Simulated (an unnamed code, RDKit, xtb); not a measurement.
# CH11ClSi4: which of the isomers drawn lies lowest?

Which of a sample of isomers of CH11ClSi4 is the most stable in the gas at 298.15 K, and what are its properties? The sample is small against all isomers, and the most stable one of this formula need not be in it.

The funnel: GFN2-xTB relaxations, single points with a density functional, relaxations at r2SCAN-D4/def2-SVP, harmonic vibrations (at GFN2-xTB), and a last energy at a higher level. All values are calculated.

## Step 1: Possible bonding patterns

Isomers were taken from a list of plausible structures; this is a sample, not all of them. That gives 14 candidates.

```
label                              SMILES     spin
 c011       [SiH3][Si]([SiH3])([SiH3])CCl  singlet
 c038      [SiH3]C[Si@@H]([SiH3])[SiH2]Cl  singlet
 c135        [SiH3][SiH]([SiH3])[SiH2]CCl  singlet
 c335         [SiH3][SiH2]C[SiH2][SiH2]Cl  singlet
 c371      C[Si@]([SiH3])(Cl)[SiH2][SiH3]  singlet
 c373       [SiH3]C[Si]([SiH3])([SiH3])Cl  singlet
 c540         [SiH3][SiH2][SiH2][SiH2]CCl  singlet
 c543       C[Si]([SiH3])([SiH3])[SiH2]Cl  singlet
 c560      [SiH3]C[Si@@H](Cl)[SiH2][SiH3]  singlet
 c590  [SiH3][SiH2][C@@H]([SiH3])[SiH2]Cl  singlet
 c732      C[SiH2][Si@@H]([SiH3])[SiH2]Cl  singlet
 c774       C[Si@H]([SiH3])[SiH2][SiH2]Cl  singlet
 c813       C[SiH2][Si]([SiH3])([SiH3])Cl  singlet
 c905       [SiH3][SiH2][Si@H]([SiH3])CCl  singlet
```

Candidates are built by distance geometry, with a force field where one applies, in up to four conformers (letters a to d).

## Step 2: First filter: tight binding

All 46 starts are relaxed the same way. One of them, c011a (taken from a list of plausible isomers, embedded by distance geometry and MMFF94), in full:

File start.xyz:

```xyz
17
c011a
C     -0.126887    -1.840881     0.501389
Cl     0.888372    -3.022621     1.421773
Si    -1.905669    -1.150979     3.265501
Si    -0.658368    -0.521684     1.567708
Si     1.109894     0.706027     2.359305
Si    -1.907613     0.947060     0.318184
H     -3.101834    -1.900454     2.769963
H     -2.419107     0.067686     4.029212
H     -1.152619    -2.000351     4.207517
H      1.937929    -0.081092     3.285042
H      1.957392     1.162925     1.220555
H      0.646351     1.904594     3.084329
H     -3.087604     0.183855    -0.195426
H     -2.322331     2.118720     1.086221
H     -1.102504     1.407057    -0.854629
H      0.506579    -1.558762    -0.378523
H     -0.959667    -2.440244     0.128479
```

Command:

```console
$ xtb start.xyz --gfn 2 --opt
```

The program printed (excerpt; [...] marks lines left out):

```text
* xtb version 6.7.1
[...]
          :  # basis functions                  65          :
[...]
          :  # electrons                        38          :
[...]
          :  Hamiltonian                  GFN2-xTB          :
[...]
          :  net charge                          0          :
          :  unpaired electrons                  0          :
[...]
   *** convergence criteria satisfied after 16 iterations ***
[...]
   *** GEOMETRY OPTIMIZATION CONVERGED AFTER 13 ITERATIONS ***
[...]
   *** convergence criteria satisfied after 3 iterations ***
[...]
         ::                     SUMMARY                     ::
         :::::::::::::::::::::::::::::::::::::::::::::::::::::
         :: total energy             -19.171351884279 Eh    ::
         :: gradient norm              0.000338300904 Eh/a0 ::
         :: HOMO-LUMO gap              3.650238608680 eV    ::
         ::.................................................::
         :: SCC energy               -19.316757253368 Eh    ::
         :: -> isotropic ES            0.037214632406 Eh    ::
         :: -> anisotropic ES         -0.000541615341 Eh    ::
         :: -> anisotropic XC          0.008859166959 Eh    ::
         :: -> dispersion             -0.016095467262 Eh    ::
         :: repulsion energy           0.145405369089 Eh    ::
         :: add. restraining           0.000000000000 Eh    ::
         :: total charge              -0.000000000000 e     ::
         :::::::::::::::::::::::::::::::::::::::::::::::::::::
[...]
        19        2.0000           -0.3625223              -9.8647 (HOMO)
        20                         -0.2283785              -6.2145 (LUMO)
[...]
     #   Z          covCN         q      C6AA      α(0)
     1   6 C        3.604    -0.090    22.818     6.905
     2  17 Cl       0.960    -0.255   107.252    15.844
     3  14 Si       3.685     0.369   100.541    19.209
     4  14 Si       3.733     0.229   103.980    19.520
     5  14 Si       3.685     0.369   100.537    19.209
     6  14 Si       3.684     0.356   100.888    19.242
     7   1 H        0.917    -0.108     5.870     3.789
     8   1 H        0.918    -0.134     6.909     4.111
     9   1 H        0.918    -0.098     5.510     3.671
    10   1 H        0.918    -0.099     5.521     3.675
    11   1 H        0.917    -0.108     5.853     3.784
    12   1 H        0.918    -0.134     6.921     4.115
    13   1 H        0.918    -0.107     5.833     3.778
    14   1 H        0.918    -0.127     6.632     4.028
[...]
     #   Z sym  total        # sym  WBO       # sym  WBO       # sym  WBO
 ---------------------------------------------------------------------------
     1   6 C    3.845 --    17 H    0.997    16 H    0.997     2 Cl   0.948
                             4 Si   0.821
     2  17 Cl   0.985 --     1 C    0.948
     3  14 Si   3.675 --     8 H    0.896     9 H    0.896     7 H    0.894
                             4 Si   0.847
     4  14 Si   3.633 --     3 Si   0.847     5 Si   0.847     6 Si   0.840
                             1 C    0.821
     5  14 Si   3.675 --    12 H    0.896    10 H    0.896    11 H    0.894
                             4 Si   0.847
     6  14 Si   3.675 --    14 H    0.901    13 H    0.896    15 H    0.896
                             4 Si   0.840
     7   1 H    0.988 --     3 Si   0.894
     8   1 H    0.982 --     3 Si   0.896
[...]
molecular dipole:
                 x           y           z       tot (Debye)
 q only:       -0.611       0.976      -0.036
   full:       -0.318       0.395      -0.239       1.425
molecular quadrupole (traceless):
[...]
          | TOTAL ENERGY              -19.171351884279 Eh   |
          | GRADIENT NORM               0.000338300904 Eh/α |
          | HOMO-LUMO GAP               3.650238608680 eV   |
           -------------------------------------------------
[...]
```

## Step 3: What the search left

46 of the 46 relaxations converged. 46 distinct structures remain, the lowest 22 here:

```
label  start                        SMILES after     spin  energy (kcal/mol)
c590c  drawn  [SiH3][SiH2][C@@H]([SiH3])[SiH2]Cl  singlet                0.0
c590d  drawn  [SiH3][SiH2][C@@H]([SiH3])[SiH2]Cl  singlet                0.0
c590a  drawn  [SiH3][SiH2][C@@H]([SiH3])[SiH2]Cl  singlet                0.3
c590b  drawn  [SiH3][SiH2][C@@H]([SiH3])[SiH2]Cl  singlet                0.5
c038c  drawn      [SiH3]C[Si@@H]([SiH3])[SiH2]Cl  singlet                5.3
c038a  drawn      [SiH3]C[Si@@H]([SiH3])[SiH2]Cl  singlet                5.4
c560b  drawn      [SiH3]C[Si@@H](Cl)[SiH2][SiH3]  singlet                5.4
c373a  drawn       [SiH3]C[Si]([SiH3])([SiH3])Cl  singlet                5.5
c373b  drawn       [SiH3]C[Si]([SiH3])([SiH3])Cl  singlet                5.5
c335b  drawn         [SiH3][SiH2]C[SiH2][SiH2]Cl  singlet                5.6
c335d  drawn         [SiH3][SiH2]C[SiH2][SiH2]Cl  singlet                5.7
c335a  drawn         [SiH3][SiH2]C[SiH2][SiH2]Cl  singlet                5.8
c038d  drawn      [SiH3]C[Si@@H]([SiH3])[SiH2]Cl  singlet                6.0
c335c  drawn         [SiH3][SiH2]C[SiH2][SiH2]Cl  singlet                6.1
c560a  drawn      [SiH3]C[Si@@H](Cl)[SiH2][SiH3]  singlet                6.1
c560c  drawn      [SiH3]C[Si@@H](Cl)[SiH2][SiH3]  singlet                6.2
c038b  drawn      [SiH3]C[Si@@H]([SiH3])[SiH2]Cl  singlet                6.3
c560d  drawn      [SiH3]C[Si@@H](Cl)[SiH2][SiH3]  singlet                6.3
c732d  drawn      C[SiH2][Si@@H]([SiH3])[SiH2]Cl  singlet               10.4
c813b  drawn       C[SiH2][Si]([SiH3])([SiH3])Cl  singlet               10.4
c774a  drawn       C[Si@H]([SiH3])[SiH2][SiH2]Cl  singlet               10.7
c543b  drawn       C[Si]([SiH3])([SiH3])[SiH2]Cl  singlet               10.7
```

## Step 4: Second filter: single points

A choice of the minima (the low ones first, few conformers of a pattern, up to a cap) and the lowest that fell apart get a single point at r2SCAN-D4/def2-SVP on the tight-binding geometry, and one at HF/STO-3G for comparison. The lowest singlets are also tried as triplets at the same geometry (label ending in t). Within 30 kcal/mol but not screened, among others: c590a, c590b, c335a, c038d, c335c, c560c, c038b, c560d, c774b, c813a and 7 more. The first, c590c:

File input.yaml:

```yaml
crystal:
  periodic: [false, false, false]
  atoms:
    - {symbol: C, position_ang: [0.691607, -0.006840, -1.690954]}
    - {symbol: Cl, position_ang: [3.474706, -0.758233, -0.297901]}
    - {symbol: Si, position_ang: [-0.922836, -2.481773, 0.206491]}
    - {symbol: Si, position_ang: [-0.277049, -0.279793, -0.056243]}
    - {symbol: Si, position_ang: [1.076127, 1.835536, -2.011361]}
    - {symbol: Si, position_ang: [2.229181, -1.107457, -1.845964]}
    - {symbol: H, position_ang: [0.118897, -3.328597, 0.794309]}
    - {symbol: H, position_ang: [-2.096026, -2.616068, 1.075074]}
    - {symbol: H, position_ang: [-1.291317, -3.121161, -1.063624]}
    - {symbol: H, position_ang: [-1.432959, 0.634258, -0.101775]}
    - {symbol: H, position_ang: [0.559915, 0.209659, 1.048052]}
    - {symbol: H, position_ang: [0.021191, -0.320924, -2.497896]}
    - {symbol: H, position_ang: [-0.172795, 2.600121, -1.980312]}
    - {symbol: H, position_ang: [1.680448, 1.975478, -3.340912]}
    - {symbol: H, position_ang: [1.995320, 2.349021, -0.998085]}
    - {symbol: H, position_ang: [1.868756, -2.526048, -1.796810]}
    - {symbol: H, position_ang: [2.978475, -0.829651, -3.071561]}
basis:
  gaussian:
    orbitals: def2-SVP
hamiltonian:
  xc: r2scan
  dispersion: d4
scf:
  lower_state_search: "off"
```

Command:

```console
$ dft run input.yaml --threads 4 --pin off --max-ram 7830MiB --events-out events.jsonl --progress --plain --runs-dir runs
```

The program printed (excerpt; [...] marks lines left out):

```text
Warning: RAYON_NUM_THREADS=4 ignored (pool sized by the plan → 4); use --threads N
Functional definition: r2SCAN
  name "r2SCAN"
[...]
1775 factors; their error is unknown
[...]
mean field -45231.74319402 eV, -1662.2359032035 hartree, gradient 7.7e-6 eV, S^2 0.000000; 0 other end points of the search recorded, 0 dependent functions left out
reference -45231.74320749 eV, -1662.2359036984 hartree; 45, 45 occupied and 114, 114 virtual orbitals, 1775 factors
Total energy: -45231.89276765 eV, -1662.2413999330 hartree
Checks for a lower state left out: stability, starts, cluster_reference, orbital_swaps, neighbouring_geometries, increment
```

Wall time 1.6 s (4 threads of Intel Xeon Platinum 8375C at 2.90GHz (Ice Lake), shared host); peak memory 0.25 GiB.

Relative energies in kcal/mol, each column from its lowest structure that stays in one piece:

```
 label                              SMILES     spin  GFN2-xTB  HF/STO-3G  r2SCAN-D4/def2-SVP
 c732d      C[SiH2][Si@@H]([SiH3])[SiH2]Cl  singlet      10.4        1.5                 0.0
 c371c      C[Si@]([SiH3])(Cl)[SiH2][SiH3]  singlet      11.0        0.0                 1.4
 c560b      [SiH3]C[Si@@H](Cl)[SiH2][SiH3]  singlet       5.4        4.3                 2.3
 c543b       C[Si]([SiH3])([SiH3])[SiH2]Cl  singlet      10.7        3.7                 2.3
 c774a       C[Si@H]([SiH3])[SiH2][SiH2]Cl  singlet      10.7        2.0                 2.4
 c813b       C[SiH2][Si]([SiH3])([SiH3])Cl  singlet      10.4        1.7                 2.5
 c560a      [SiH3]C[Si@@H](Cl)[SiH2][SiH3]  singlet       6.1        3.6                 2.7
 c590c  [SiH3][SiH2][C@@H]([SiH3])[SiH2]Cl  singlet       0.0       13.7                 3.0
 c590d  [SiH3][SiH2][C@@H]([SiH3])[SiH2]Cl  singlet       0.0       13.5                 3.2
 c774d       C[Si@H]([SiH3])[SiH2][SiH2]Cl  singlet      11.0        1.9                 3.2
 c373a       [SiH3]C[Si]([SiH3])([SiH3])Cl  singlet       5.5        5.6                 3.4
 c373b       [SiH3]C[Si]([SiH3])([SiH3])Cl  singlet       5.5        6.0                 3.4
 c038a      [SiH3]C[Si@@H]([SiH3])[SiH2]Cl  singlet       5.4        7.6                 5.2
 c038c      [SiH3]C[Si@@H]([SiH3])[SiH2]Cl  singlet       5.3        7.3                 5.6
 c335b         [SiH3][SiH2]C[SiH2][SiH2]Cl  singlet       5.6        8.2                 7.5
 c335d         [SiH3][SiH2]C[SiH2][SiH2]Cl  singlet       5.7        8.7                 8.6
c371ct      C[Si@]([SiH3])(Cl)[SiH2][SiH3]  triplet         –          –               111.5
c732dt      C[SiH2][Si@@H]([SiH3])[SiH2]Cl  triplet         –          –               121.9
c560bt      [SiH3]C[Si@@H](Cl)[SiH2][SiH3]  triplet         –          –               127.3
```

Measured from c732d, GFN2-xTB misplaces c590d by 14 kcal/mol against r2SCAN-D4/def2-SVP, so minima dropped on its energies alone could hide the lowest isomer.

## Step 5: Relaxing the best candidates

6 candidates are relaxed at r2SCAN-D4/def2-SVP (chosen among the lowest in one piece). The first, c732d:

File input.yaml:

```yaml
crystal:
  periodic: [false, false, false]
  atoms:
    - {symbol: C, position_ang: [-0.335021, 0.124983, 1.813076]}
    - {symbol: Cl, position_ang: [0.339391, -1.779626, -1.693264]}
    - {symbol: Si, position_ang: [-2.198302, -0.018156, 1.476641]}
    - {symbol: Si, position_ang: [-2.526804, 0.064439, -0.838743]}
    - {symbol: Si, position_ang: [-1.753272, 2.044619, -1.805515]}
    - {symbol: Si, position_ang: [-1.692011, -1.830673, -1.906517]}
    - {symbol: H, position_ang: [0.212946, -0.677762, 1.327232]}
    - {symbol: H, position_ang: [0.060778, 1.064533, 1.437175]}
    - {symbol: H, position_ang: [-0.112493, 0.077423, 2.874810]}
    - {symbol: H, position_ang: [-2.872062, 1.074874, 2.194822]}
    - {symbol: H, position_ang: [-2.676145, -1.260048, 2.103788]}
    - {symbol: H, position_ang: [-3.987617, -0.007996, -1.083201]}
    - {symbol: H, position_ang: [-0.306689, 2.187203, -1.622849]}
    - {symbol: H, position_ang: [-2.003934, 2.138055, -3.246325]}
    - {symbol: H, position_ang: [-2.367125, 3.229465, -1.198060]}
    - {symbol: H, position_ang: [-2.087749, -3.125228, -1.347056]}
    - {symbol: H, position_ang: [-1.907719, -1.942274, -3.351024]}
basis:
  gaussian:
    orbitals: def2-SVP
magnetization:
  spin_polarized: false
hamiltonian:
  xc: {name: r2SCAN}
  dispersion: d4
scf:
  lower_state_search: off
relax:
  f_tol: 0.006
```

Command:

```console
$ dft run input.yaml --threads 4 --pin off --max-ram 7830MiB --events-out events.jsonl --progress --plain --runs-dir runs
```

The program printed (excerpt; [...] marks lines left out):

```text
Warning: RAYON_NUM_THREADS=4 ignored (pool sized by the plan → 4); use --threads N
[...]
[... 2 set-up lines as earlier in the session ...]
[...]
1775 factors; their error is unknown
[...]
mean field -45231.88134254 eV, -1662.2409800681 hartree, gradient 5.5e-6 eV, S^2 0.000000; 0 other end points of the search recorded, 0 dependent functions left out
[...]
reference -45231.88135604 eV, -1662.2409805643 hartree; 45, 45 occupied and 114, 114 virtual orbitals, 1775 factors
relax step   1: F+E_penalty+E_count = -45232.02390016 eV  Δ(F+E_penalty+E_count) = +0.000e0 eV  max|allowed force component| = 1.121e0 eV/Å  Δτ_max = 0.0000 Å  (17 SCF iters, accepted)
[...]
relax step   5: F+E_penalty+E_count = -45232.24814276 eV  Δ(F+E_penalty+E_count) = -2.261e-3 eV  max|allowed force component| = 7.041e-2 eV/Å  Δτ_max = 0.0513 Å  (19 SCF iters, accepted)
[...]
Atom 8 at    -0.073079     0.013649     2.823033 Å, force    -0.002102    -0.000236    -0.002599 eV/Å
Atom 9 at    -2.896971     1.094123     2.175787 Å, force    -0.000020    -0.000002     0.000550 eV/Å
Atom 10 at    -2.705062    -1.314091     2.032822 Å, force     0.000043     0.000063    -0.000020 eV/Å
Atom 11 at    -4.148100     0.039759    -1.069442 Å, force     0.000754    -0.001096    -0.001391 eV/Å
Atom 12 at    -0.264131     2.047383    -1.411071 Å, force    -0.003770     0.000063    -0.001377 eV/Å
Atom 13 at    -1.826586     1.942404    -3.270929 Å, force     0.000521     0.000273     0.004419 eV/Å
Atom 14 at    -2.390710     3.213896    -1.275193 Å, force     0.001708    -0.003215    -0.001410 eV/Å
Atom 15 at    -1.998438    -3.078333    -1.213042 Å, force     0.001757     0.000284    -0.000025 eV/Å
Atom 16 at    -2.015264    -1.871201    -3.317392 Å, force     0.000333    -0.000496     0.000148 eV/Å
Dipole moment:    -0.144257     0.014436     0.108388 e Å
Checks for a lower state left out: stability, starts, cluster_reference, orbital_swaps, neighbouring_geometries, increment
```

Run time: 30 s. Hardware: 4 threads of Intel Xeon Platinum 8375C at 2.90GHz (Ice Lake), shared host; peak memory 0.28 GiB.

Energy change by step (eV): 0.0000, -0.1208, -0.2191, -0.2220, -0.2242, -0.2254, -0.2266, -0.2279, -0.2279, -0.2282, -0.2284, -0.2285, -0.2286, -0.2286, -0.2287, -0.2287.

After the run. Bond lengths: C1–Si3 1.883 Å, Si3–Si4 2.352 Å, Si4–Si5 2.348 Å, Cl2–Si6 2.095 Å, Si4–Si6 2.342 Å, C1–H7 1.101 Å, C1–H8 1.101 Å, C1–H9 1.102 Å, Si3–H10 1.498 Å, Si3–H11 1.498 Å, Si4–H12 1.501 Å, Si5–H13 1.494 Å, Si5–H14 1.495 Å, Si5–H15 1.496 Å, Si6–H16 1.493 Å, Si6–H17 1.493 Å. Some angles: C1–Si3–Si4 110.1°, Si3–Si4–Si5 110.4°, Si3–Si4–Si6 108.7°, Si5–Si4–Si6 106.5°, Cl2–Si6–Si4 105.9°, C1–Si3–H10 110.9°, C1–Si3–H11 110.8°, Si4–Si3–H10 108.7°, Si4–Si3–H11 108.5°, Si3–C1–H7 110.9°.

## Step 6: After refinement

```
label     spin  r2SCAN-D4/def2-SVP (kcal/mol)  r2SCAN-D4/def2-SVP, relaxed (kcal/mol)  time
c732d  singlet                            0.0                                     0.0  30 s
c371c  singlet                            1.4                                     1.0  44 s
c543b  singlet                            2.3                                     1.8  19 s
c774a  singlet                            2.4                                     2.3  30 s
c560b  singlet                            2.3                                     2.8  32 s
c813b  singlet                            2.5                                     3.0  15 s
```

c732d: Bond lengths: C1–Si3 1.883 Å, Si3–Si4 2.352 Å, Si4–Si5 2.348 Å, Cl2–Si6 2.095 Å, Si4–Si6 2.342 Å, C1–H7 1.101 Å, C1–H8 1.101 Å, C1–H9 1.102 Å, Si3–H10 1.498 Å, Si3–H11 1.498 Å, Si4–H12 1.501 Å, Si5–H13 1.494 Å, Si5–H14 1.495 Å, Si5–H15 1.496 Å, Si6–H16 1.493 Å, Si6–H17 1.493 Å. Some angles: C1–Si3–Si4 110.1°, Si3–Si4–Si5 110.4°, Si3–Si4–Si6 108.7°, Si5–Si4–Si6 106.5°, Cl2–Si6–Si4 105.9°, C1–Si3–H10 110.9°, C1–Si3–H11 110.8°, Si4–Si3–H10 108.7°, Si4–Si3–H11 108.5°, Si3–C1–H7 110.9°.

c371c: Bond lengths: C1–Si3 1.879 Å, Cl2–Si3 2.108 Å, Si3–Si4 2.346 Å, Si3–Si5 2.349 Å, Si5–Si6 2.348 Å, C1–H7 1.102 Å, C1–H8 1.102 Å, C1–H9 1.102 Å, Si4–H10 1.496 Å, Si4–H11 1.494 Å, Si4–H12 1.497 Å, Si5–H13 1.497 Å, Si5–H14 1.500 Å, Si6–H15 1.496 Å, Si6–H16 1.492 Å, Si6–H17 1.495 Å. Some angles: C1–Si3–Cl2 108.0°, C1–Si3–Si4 112.4°, C1–Si3–Si5 111.1°, Cl2–Si3–Si4 106.1°, Cl2–Si3–Si5 105.1°, Si4–Si3–Si5 113.6°, Si3–Si5–Si6 107.3°, Si3–C1–H7 110.7°, Si3–C1–H8 110.3°, Si3–C1–H9 110.6°.

c543b: Bond lengths: C1–Si3 1.899 Å, Si3–Si4 2.349 Å, Si3–Si5 2.349 Å, Cl2–Si6 2.090 Å, Si3–Si6 2.344 Å, C1–H7 1.102 Å, C1–H8 1.102 Å, C1–H9 1.102 Å, Si4–H10 1.497 Å, Si4–H11 1.493 Å, Si4–H12 1.497 Å, Si5–H13 1.497 Å, Si5–H14 1.497 Å, Si5–H15 1.493 Å, Si6–H16 1.494 Å, Si6–H17 1.494 Å. Some angles: C1–Si3–Si4 112.0°, C1–Si3–Si5 111.9°, C1–Si3–Si6 111.7°, Si4–Si3–Si5 108.3°, Si4–Si3–Si6 106.3°, Si5–Si3–Si6 106.2°, Cl2–Si6–Si3 106.0°, Si3–C1–H7 110.4°, Si3–C1–H8 111.0°, Si3–C1–H9 111.0°.

c774a: Bond lengths: C1–Si3 1.889 Å, Si3–Si4 2.350 Å, Si3–Si5 2.353 Å, Cl2–Si6 2.094 Å, Si5–Si6 2.344 Å, C1–H7 1.102 Å, C1–H8 1.101 Å, C1–H9 1.102 Å, Si3–H10 1.500 Å, Si4–H11 1.496 Å, Si4–H12 1.496 Å, Si4–H13 1.496 Å, Si5–H14 1.499 Å, Si5–H15 1.499 Å, Si6–H16 1.493 Å, Si6–H17 1.492 Å. Some angles: C1–Si3–Si4 111.3°, C1–Si3–Si5 110.4°, Si4–Si3–Si5 107.2°, Si3–Si5–Si6 108.2°, Cl2–Si6–Si5 107.7°, C1–Si3–H10 110.6°, Si4–Si3–H10 108.9°, Si5–Si3–H10 108.2°, Si3–C1–H7 110.7°, Si3–C1–H8 110.2°.

[end of part 1 of 2]
